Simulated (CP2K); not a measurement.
# SnH2 (SMILES [H][Sn][H]), step by step

Aim: a structure relaxation (GFN2-xTB), then the harmonic vibrations of SnH2. 

Program for the calculation: CP2K 2026.2.

4 further runs of the same task are left out: 1 that didn't finish, 3 set aside as unsound or not needed.

## (1) Starting point

The species is SnH2 (3 atoms), meant as a singlet with charge 0. As SMILES, `[H][Sn][H]`. All atoms were displaced at random from a relaxed shape. The run starts from this shape.

Bond lengths: Sn1–H2 1.827 Å, Sn1–H3 1.827 Å. Angles: H2–Sn1–H3 83.0°.

## (2) A geometry optimisation at GFN2-xTB (run 1)

Input file molecule.xyz:

```xyz
3

Sn    -0.026561     0.058779    -0.923073
H      1.191920    -0.001462     0.436719
H     -1.227990     0.044690     0.453168
```

Input file molecule.inp:

```
&GLOBAL
    PROJECT molecule
    RUN_TYPE GEO_OPT
    PRINT_LEVEL LOW
&END GLOBAL
&FORCE_EVAL
    METHOD QUICKSTEP
    &DFT
        CHARGE 0
        MULTIPLICITY 1
        &QS
            METHOD XTB
            EPS_DEFAULT 1.0E-10
            &XTB
                GFN_TYPE TBLITE
                &TBLITE
                    METHOD GFN2
                &END TBLITE
                CHECK_ATOMIC_CHARGES F
            &END XTB
        &END QS
        &POISSON
            PERIODIC NONE
            POISSON_SOLVER ANALYTIC
        &END POISSON
        &SCF
            SCF_GUESS ATOMIC
            EPS_SCF 1.0E-07
            MAX_SCF 150
            ADDED_MOS 2
            &DIAGONALIZATION
                ALGORITHM STANDARD
            &END DIAGONALIZATION
            &MIXING
                METHOD DIRECT_P_MIXING
                ALPHA 0.4
            &END MIXING
        &END SCF
        &PRINT
            &MOMENTS
                PERIODIC F
                REFERENCE COM
                MAX_MOMENT 1
            &END MOMENTS
            &MULLIKEN OFF
            &END MULLIKEN
            &HIRSHFELD OFF
            &END HIRSHFELD
        &END PRINT
    &END DFT
    &SUBSYS
        &CELL
            ABC [angstrom] 12.4 10.1 11.4
            PERIODIC NONE
        &END CELL
        &TOPOLOGY
            COORD_FILE_NAME molecule.xyz
            COORD_FILE_FORMAT XYZ
            &CENTER_COORDINATES
            &END CENTER_COORDINATES
        &END TOPOLOGY
    &END SUBSYS
&END FORCE_EVAL
&MOTION
    &GEO_OPT
        OPTIMIZER BFGS
        MAX_ITER 100
        MAX_FORCE 1.0E-04
        RMS_FORCE 6.7E-05
    &END GEO_OPT
    &PRINT
        &TRAJECTORY
            &EACH
                GEO_OPT 1
            &END EACH
        &END TRAJECTORY
        &FORCES ON
            &EACH
                GEO_OPT 1
            &END EACH
        &END FORCES
        &RESTART OFF
        &END RESTART
        &RESTART_HISTORY OFF
        &END RESTART_HISTORY
    &END PRINT
&END MOTION
```

Launch:

```
OMP_NUM_THREADS=1 cp2k.psmp -i molecule.inp > molecule.out 2>&1
```

The log of the run, shortened:

```text
CP2K| version string:                                       CP2K version 2026.2
[...]
 GLOBAL| Method name                                                        CP2K
[...]
 GLOBAL| Run type                                                        GEO_OPT
[...]
                             - Atoms:                                          3
[...]
                             - Spherical basis functions:                     11
[...]
 Number of electrons:                                                          6
[...]
  *** SCF run converged in     9 steps ***
[...]
 ENERGY| Total FORCE_EVAL ( QS ) energy [hartree]             -3.117918478476539
[...]
 OPT| Step number                                                              0
[...]
 OPT| Total energy [hartree]                                       -3.1179184785
[...]
 OPT| Step number                                                              3
[...]
 OPT| Total energy [hartree]                                       -3.1184894268
[...]
 OPT| Step number                                                              4
[...]
 OPT| Total energy [hartree]                                       -3.1184896664
[...]
 ***                    GEOMETRY OPTIMIZATION COMPLETED                      ***
[...]
  *** SCF run converged in     1 steps ***
[...]
  Fermi energy:                                                -0.32043592666685
[...]
 TB_DIPOLE| Moment [Debye]         -0.00925042       0.04014216      -1.47757418
 TB_DIPOLE| Derivative [a.u.]       0.00000000       0.00000000       0.00000000
 ENERGY| Total FORCE_EVAL ( QS ) energy [hartree]             -3.118489666417488
[...]
```

Wall time 0.32 s (1 thread of Arm Neoverse V1, shared host).

The path in brief:

```csv
step,energy from the first frame kept (eV),largest force (eV/Å)
1,0.0000,0.1029
2,-0.0014,0.0616
3,-0.0026,0.0053
4,-0.0026,0.0007
5,-0.0026,0.0007
```

After the run. Bond lengths: Sn1–H2 1.801 Å, Sn1–H3 1.801 Å. Angles: H2–Sn1–H3 87.3°.

## (3) The harmonic vibrations at GFN2-xTB (run 2)

Input file molecule.xyz:

```xyz
3

Sn     6.191720     5.078930     5.055706
H      7.443052     5.019841     6.349549
H      4.956702     5.067261     6.366417
```

Input file calc.inp:

```
&FORCE_EVAL
   METHOD QUICKSTEP
   &DFT
      CHARGE 0
      MULTIPLICITY 1
      # Quickstep
      &QS
         METHOD XTB
         EPS_DEFAULT 1.0E-10
         &XTB
            GFN_TYPE TBLITE
            &TBLITE
               METHOD GFN2
            &END TBLITE
            CHECK_ATOMIC_CHARGES F
         &END XTB
      &END QS
      # isolated system
      &POISSON
         PERIODIC NONE
         POISSON_SOLVER ANALYTIC
      &END POISSON
      # SCF settings
      &SCF
         SCF_GUESS ATOMIC
         EPS_SCF 1.0E-08
         MAX_SCF 150
         ADDED_MOS 2
         &DIAGONALIZATION
            ALGORITHM STANDARD
         &END DIAGONALIZATION
         &MIXING
            METHOD DIRECT_P_MIXING
            ALPHA 0.4
         &END MIXING
      &END SCF
      # extra output
      &PRINT
         &MOMENTS
            PERIODIC F
            REFERENCE COM
            MAX_MOMENT 1
         &END MOMENTS
         &MULLIKEN OFF
         &END MULLIKEN
         &HIRSHFELD OFF
         &END HIRSHFELD
      &END PRINT
   &END DFT
   # structure
   &SUBSYS
      &CELL
         ABC [angstrom] 12.5 10.1 11.3
         PERIODIC NONE
      &END CELL
      &TOPOLOGY
         COORD_FILE_NAME molecule.xyz
         COORD_FILE_FORMAT XYZ
         &CENTER_COORDINATES
         &END CENTER_COORDINATES
      &END TOPOLOGY
   &END SUBSYS
&END FORCE_EVAL

&VIBRATIONAL_ANALYSIS
   DX 0.01
   INTENSITIES T
   NPROC_REP 1
   &PRINT
      &PROGRAM_RUN_INFO ON
      &END PROGRAM_RUN_INFO
   &END PRINT
&END VIBRATIONAL_ANALYSIS

&GLOBAL
   PROJECT calc
   RUN_TYPE VIBRATIONAL_ANALYSIS
   PRINT_LEVEL LOW
&END GLOBAL
```

Launch:

```
OMP_NUM_THREADS=1 cp2k.psmp calc.inp > calc.out
```

The log of the run, shortened:

```text
CP2K| version string:                                       CP2K version 2026.2
[...]
 GLOBAL| Method name                                                        CP2K
[...]
 GLOBAL| Run type                                           VIBRATIONAL_ANALYSIS
[...]
                             - Atoms:                                          3
[...]
                             - Spherical basis functions:                     11
[...]
  Dipole moment [Debye]
    X=    0.01322192 Y=    0.00010551 Z=   -0.02031779     Total=     0.02424135
 VIB|
[...]
 VIB|Frequency (cm^-1)  7.5903227742E+02    1.3571073122E+03    1.4643207888E+03
 VIB|IR int (KM/Mole)   6.1962241372E+00    3.0695829441E+02    2.9754397640E+02
[...]
```

It took 0.59 s on 1 thread of Arm Neoverse V1, shared host.

## (4) What came out

```
                                                  quantity        value
                  run 1, GFN2-xTB: total energy at the end  -3.11849 Eh
run 1, GFN2-xTB: dipole moment (from atomic charges alone)       1.48 D
               run 2, GFN2-xTB: lowest harmonic wavenumber     759 cm⁻¹
              run 2, GFN2-xTB: highest harmonic wavenumber    1464 cm⁻¹
                        run 2, GFN2-xTB: zero-point energy  21.4 kJ/mol
```

**Reading.** The dipole (run 1, GFN2-xTB) comes from point charges on the atoms alone, without atomic dipoles, so it is partial. The optimisation (run 1, GFN2-xTB) took 4 steps and changed the energy by -0.016 eV. All 3 modes (run 2, GFN2-xTB) are real, so the shape is a minimum at this level.
